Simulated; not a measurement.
# ScB2P3: what a guessed cell relaxes into, part 4 of 4

The task: take a trial cell of ScB2P3 to zero force and stress.

DFT PBE, scalar-relativistic, plane waves, PAW. The steps go on from the part before.

### 6 Results

What follows sums up all 4 parts. Changes of volume or cell count from the first structure of part 1.

| quantity | value |
| --- | --- |
| symmetry at the end (tolerance 0.05 Å) | space group P6/mmm (No. 191) |
| conventional cell | a = 5.383 Å, b = 5.383 Å, c = 2.978 Å, α = 90.00°, β = 90.00°, γ = 120.00° |
| volume | 12.46 Å³/atom |
| energy over the elements, black P | +0.37 eV/atom |
| gap on the mesh | none (metal) |

**Reading.** The space group P6/mmm (No. 191) is kept, and the volume per atom shrinks by 19.0 % from the first guess. With a positive formation energy it can't be a ground state. No finished test with a distortion of lower symmetry is shown, so the end may be a saddle point. Other magnetic orders were not searched.

Timing: 4 of the runs behind this (inputs of 6 atoms) took 8.2 s to 2.9 min of wall time each, on one thread of Intel Xeon at 2.5 GHz (Skylake/Cascade Lake). The hosts were shared, and the program was a development build.
